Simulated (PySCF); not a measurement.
# C5H6O2: a tour of settings, part 2 of 2

PySCF 2.14.0. Atoms count from 0. Earlier steps stand in the parts before.

## 6. Indirect couplings: PBE/6-31G*

The job: settings as JSON, then the geometry in Å.

```
{"job": {"kind": "j", "xc": "PBE", "basis": "6-31G*"}, "charge": 0, "multiplicity": 1}
O      2.347537     1.291235     0.540452
C      1.650009     0.606674    -0.168124
O      2.072939     0.137139    -1.356684
C      0.285370     0.192336     0.135171
C     -0.540385     0.408682     1.170711
C     -1.661481    -0.388845     0.576515
C     -0.715100    -0.641969    -0.624573
H      2.981130     0.433906    -1.521036
H     -0.452628     0.950296     2.093972
H     -2.558226     0.182811     0.343697
H     -1.941619    -1.277738     1.139235
H     -1.044080    -0.214667    -1.568836
H     -0.427855    -1.679372    -0.778229
```

Level: PBE/6-31G* indirect spin-spin coupling, non-relativistic, gas phase.

What it wrote:

```text
coarse grid: 11328 points
cycle   1  E = -343.9951891473  dE =  1.158e+00  |g| = 1.043e+00  |ddm| = 3.697e+00
cycle   2  E = -343.1260199517  dE =  8.692e-01  |g| = 2.248e+00  |ddm| = 3.163e+00
cycle   3  E = -344.1142320549  dE = -9.882e-01  |g| = 6.920e-01  |ddm| = 2.618e+00
cycle   4  E = -344.2133100739  dE = -9.908e-02  |g| = 1.253e-01  |ddm| = 6.375e-01
cycle   5  E = -344.2150883321  dE = -1.778e-03  |g| = 7.428e-02  |ddm| = 1.688e-01
cycle   6  E = -344.2163963863  dE = -1.308e-03  |g| = 1.935e-02  |ddm| = 1.031e-01
cycle   7  E = -344.2164582031  dE = -6.182e-05  |g| = 1.118e-02  |ddm| = 3.012e-02
cycle   8  E = -344.2164924181  dE = -3.421e-05  |g| = 2.904e-03  |ddm| = 1.279e-02
cycle   9  E = -344.2164944246  dE = -2.007e-06  |g| = 4.556e-04  |ddm| = 3.036e-03
final grid: 110688 points
cycle  10  E = -344.1345719484  dE =  4.427e-06  |g| = 1.705e-02  |ddm| = 3.318e-02
cycle  11  E = -344.1343047005  dE =  2.672e-04  |g| = 3.910e-02  |ddm| = 5.118e-02
cycle  12  E = -344.1346232003  dE = -3.185e-04  |g| = 8.380e-03  |ddm| = 3.845e-02
cycle  13  E = -344.1346379787  dE = -1.478e-05  |g| = 1.146e-03  |ddm| = 7.481e-03
cycle  14  E = -344.1346382268  dE = -2.481e-07  |g| = 3.279e-04  |ddm| = 1.160e-03
cycle  15  E = -344.1346382457  dE = -1.889e-08  |g| = 1.507e-04  |ddm| = 4.066e-04
cycle  16  E = -344.1346382516  dE = -5.892e-09  |g| = 4.162e-05  |ddm| = 1.817e-04
cycle  17  E = -344.1346382520  dE = -4.316e-10  |g| = 8.929e-06  |ddm| = 4.644e-05
converged SCF energy = -344.1346382520

Indirect spin-spin couplings (Hz)
  i      j    bonds     total        FC       PSO       DSO        SD
  0 O    1 C    1     12.341     1.562    10.908    -0.129         -
  0 O    3 C    2     -2.748    -2.512    -0.253     0.017         -
  0 O    4 C    3     -1.269    -1.049    -0.228     0.008         -
  0 O    5 C    4      0.168     0.287    -0.160     0.041         -
  0 O    6 C    3     -0.774    -0.641    -0.183     0.050         -
  0 O    7 H    3      1.970    -0.466     2.416     0.019         -
  0 O    8 H    4      0.360     0.326     0.060    -0.025         -
  0 O    9 H    5     -0.598    -0.658    -0.087     0.147         -
  0 O   10 H    5     -0.598    -0.658    -0.087     0.147         -
  0 O   11 H    4      0.441     0.305    -0.045     0.181         -
  0 O   12 H    4      0.440     0.304    -0.046     0.182         -
  1 C    2 O    1     18.663    13.716     5.108    -0.161         -
  1 C    3 C    1     88.984    90.554    -1.962     0.391         -
  1 C    4 C    2      1.386     0.947     0.432     0.007         -
  1 C    5 C    3      7.272     7.133     0.191    -0.052         -
  1 C    6 C    2      1.741     1.774    -0.056     0.023         -
  1 C    7 H    2     -3.374    -1.917    -1.014    -0.443         -
  1 C    8 H    3      0.980     0.960     0.067    -0.046         -
  1 C   10 H    4     -0.182    -0.113     0.166    -0.236         -
  1 C   11 H    3      0.348     0.371    -0.027     0.005         -
  1 C   12 H    3      0.338     0.362    -0.026     0.003         -
  2 O    3 C    2    -21.524   -21.664     0.161    -0.022         -
  2 O    4 C    3     -3.056    -2.548    -0.555     0.047         -
  2 O    6 C    3      0.320     0.278     0.061    -0.018         -
  2 O    7 H    1    -66.506   -57.172    -8.827    -0.506         -
  2 O    8 H    4      0.269     0.237    -0.159     0.190         -
  3 C    4 C    1     79.512    87.643    -8.384     0.253         -
  3 C    5 C    2     -4.451    -4.321    -0.174     0.043         -
  3 C    6 C    1     43.113    43.423    -0.577     0.267         -
  3 C    7 H    3      7.713     8.054     0.331    -0.672         -
  3 C    8 H    2     -2.269    -0.613    -1.189    -0.466         -
  3 C    9 H    3      8.924     9.219     0.058    -0.353         -
  3 C   10 H    3      8.837     9.132     0.058    -0.352         -
  3 C   11 H    2     -6.066    -6.156     0.136    -0.046         -
  3 C   12 H    2     -6.050    -6.137     0.136    -0.049         -
  4 C    5 C    1     44.350    45.156    -1.016     0.210         -
  4 C    6 C    2     -6.763    -6.595    -0.185     0.017         -
  4 C    7 H    4      1.337     1.431     0.401    -0.494         -
  4 C    8 H    1    162.026   161.874    -0.767     0.919         -
  4 C    9 H    2     -6.585    -6.573     0.187    -0.198         -
  4 C   10 H    2     -6.592    -6.580     0.186    -0.198         -
  4 C   11 H    3      8.396     8.730     0.086    -0.420         -
  4 C   12 H    3      8.405     8.740     0.088    -0.423         -
  5 C    6 C    1     37.920    36.740     0.972     0.208         -
  5 C    8 H    2      3.009     3.337     0.110    -0.437         -
  5 C    9 H    1    148.987   147.510     0.593     0.884         -
  5 C   10 H    1    149.071   147.595     0.592     0.884         -
  5 C   11 H    2     -2.817    -2.987     0.365    -0.195         -
  5 C   12 H    2     -2.808    -2.978     0.366    -0.197         -
  6 C    8 H    3      9.991    10.304     0.296    -0.608         -
  6 C    9 H    2     -2.641    -2.806     0.360    -0.195         -
  6 C   10 H    2     -2.647    -2.813     0.361    -0.196         -
  6 C   11 H    1    152.617   151.161     0.507     0.949         -
  6 C   12 H    1    152.619   151.166     0.504     0.948         -
  7 H    8 H    5     -0.613    -0.021     0.952    -1.545         -
  7 H    9 H    6     -0.705    -0.188     0.890    -1.407         -
  7 H   10 H    6     -0.706    -0.188     0.890    -1.407         -
  7 H   11 H    5     -0.548     0.056     0.984    -1.588         -
  7 H   12 H    5     -0.546     0.058     0.986    -1.590         -
  8 H    9 H    3      0.848     1.475     0.705    -1.332         -
  8 H   10 H    3      0.842     1.470     0.707    -1.335         -
  8 H   11 H    4     -1.493    -0.592     1.202    -2.104         -
  8 H   12 H    4     -1.438    -0.535     1.206    -2.109         -
  9 H   10 H    2    -17.302   -16.356     1.445    -2.392         -
  9 H   11 H    3      3.550     3.643    -0.168     0.075         -
  9 H   12 H    3      0.295     1.233     1.312    -2.250         -
 10 H   11 H    3      0.312     1.251     1.316    -2.255         -
 10 H   12 H    3      3.540     3.637    -0.160     0.062         -
 11 H   12 H    2    -14.885   -14.022     1.341    -2.205         -
```

It took 12 s on 1 thread of Arm Neoverse V2, shared host.

The basis is not made for couplings: without tight functions at the nuclei these values are rough.

Couplings of 1 Hz or more, nine at most for each number of bonds, with means over like pairs (isotopes 13C, 1H, 17O):

| pair | bonds | J (Hz) | Fermi contact (Hz) | dihedral (°) |
| --- | --- | --- | --- | --- |
| C4–H8 | 1 | 162.0 | 161.9 | – |
| C6–H11 | 1 | 152.6 | 151.2 | – |
| C5–H9 | 1 | 149.0 | 147.6 | – |
| C1–C3 | 1 | 89.0 | 90.6 | – |
| C3–C4 | 1 | 79.5 | 87.6 | – |
| O2–H7 | 1 | -66.5 | -57.2 | – |
| C4–C5 | 1 | 44.4 | 45.2 | – |
| C3–C6 | 1 | 43.1 | 43.4 | – |
| C5–C6 | 1 | 37.9 | 36.7 | – |
| O2–C3 | 2 | -21.5 | -21.7 | – |
| H9–H10 | 2 | -17.3 | -16.4 | – |
| H11–H12 | 2 | -14.9 | -14.0 | – |
| C4–C6 | 2 | -6.8 | -6.6 | – |
| C4–H9 | 2 | -6.6 | -6.6 | – |
| C3–H11 | 2 | -6.1 | -6.1 | – |
| C3–C5 | 2 | -4.5 | -4.3 | – |
| C1–H7 | 2 | -3.4 | -1.9 | – |
| C5–H8 | 2 | 3.0 | 3.3 | – |
| C6–H8 | 3 | 10.0 | 10.3 | – |
| C3–H9 | 3 | 8.9 | 9.2 | – |
| C4–H11 | 3 | 8.4 | 8.7 | – |
| C3–H7 | 3 | 7.7 | 8.1 | 180 |
| C1–C5 | 3 | 7.3 | 7.1 | – |
| H9–H11 | 3 | 3.5 | 3.6 | 0 |
| O2–C4 | 3 | -3.1 | -2.5 | -180 |
| O0–H7 | 3 | 2.0 | -0.5 | 0 |
| O0–C4 | 3 | -1.3 | -1.0 | 0 |
| H8–H11 | 4 | -1.5 | -0.6 | – |
| C4–H7 | 4 | 1.3 | 1.4 | – |

The spin-dipole term was not solved, so all couplings lack that part.

The response was solved for the nuclei of C, H alone, so couplings that need other nuclei can be missing.

Quadrupole couplings from the field gradients of the same density:

| atom | isotope | eQq/h (MHz) | η |
| --- | --- | --- | --- |
| O2 | 17O | -8.751 | 0.46 |
| O0 | 17O | 8.469 | 0.03 |

Joined with the shifts from before (PBE0/pcSseg-1, scaled to CDCl3 for protons on carbon, raw for the others), the couplings predict the line list below for 400 MHz.

1H NMR δ 7.05 (t, J = 1.5 Hz, 1H), 5.98 (br s, 1H), 2.77 (m, 2H), 2.48 (m, 2H).

## 7. Side by side: NMR shifts

Shifts (ppm) of some atoms, chosen among heavy atoms and hydrogens apart, with basis size and wall time:

| run | C1 | C4 | C3 | H8 | H7 | O0 | O2 | functions | time |
| --- | --- | --- | --- | --- | --- | --- | --- | --- | --- |
| PBE0/pcSseg-1 | 165.8 | 162.2 | 145.2 | 7.37 | 5.98 | 423.6 | 208.8 | 149 | 15 s |
| B97-D/def2-SVP | 148.4 | 142.5 | 133.6 | 7.05 | 5.29 | 378.1 | 194.8 | 128 | 15 s |

## 8. Outcome

The summary covers parts 1 to 2.

```
                                                              quantity                                            value
                                13C shifts against TMS (PBE0/pcSseg-1)              165.8, 162.2, 145.2, 32.0, 29.0 ppm
1H shifts against TMS (PBE0/pcSseg-1, means over atoms taken as alike)                       7.37, 5.98, 2.82, 2.52 ppm
                                17O shifts against H2O (PBE0/pcSseg-1)                                 423.6, 208.8 ppm
                                       lowest singlet (PBE0/def2-SVPD)                      4.72 eV (263 nm), f = 0.000
                              brightest single state of those computed                      state 2, 5.80 eV, f = 0.303
                                                        lowest triplet                                          3.50 eV
                            largest coupling of the table (PBE/6-31G*)                          1J(C,H) C4–H8, 162.0 Hz
                                              range of the shift of O0                               378.1 to 423.6 ppm
                                         property runs in this session  5, of which 1 failed and 0 gave unsound results
```

**Reading.** Single values in the summary come from the first run of each kind that ended normally (PBE0/pcSseg-1; PBE0/def2-SVPD; PBE/6-31G*), which need not be the best level. C1 (carboxylic acid carbon) lies farthest downfield among carbon, at 165.8 ppm; it is a carbonyl in resonance with an O or N lone pair, the region of acids, esters and amides. The most deshielded hydrogen is H8 (hydrogen on a β carbon of a C=C–C=O unit), at 7.37 ppm: olefinic region. At PBE0/pcSseg-1: The largest span, 584 ppm, is at O0, where the paramagnetic term is -490 ppm. The first singlet state (HOMO−1→LUMO 0.98) lies at 4.72 eV and is dark; of the 6 states computed, the strongest absorption comes from state 2 at 5.80 eV. The lowest triplet lies 1.22 eV below the lowest singlet (triplets in Tamm-Dancoff, singlets in full TDDFT). In the run at PBE/6-31G*, the largest coupling of the table is C4–H8, 162.0 Hz, of which the Fermi-contact term gives 161.9 Hz. Couplings across rotatable bonds belong to this one conformer; where others are populated, the observed values are averages. The acid proton is that of the lone molecule; in solution hydrogen bonds move it to about 10 to 13 ppm. Across the 2 runs the shift of O0 moves most, between 378.1 (B97-D/def2-SVP) and 423.6 ppm (PBE0/pcSseg-1). Couplings from bases without tight functions are rough.
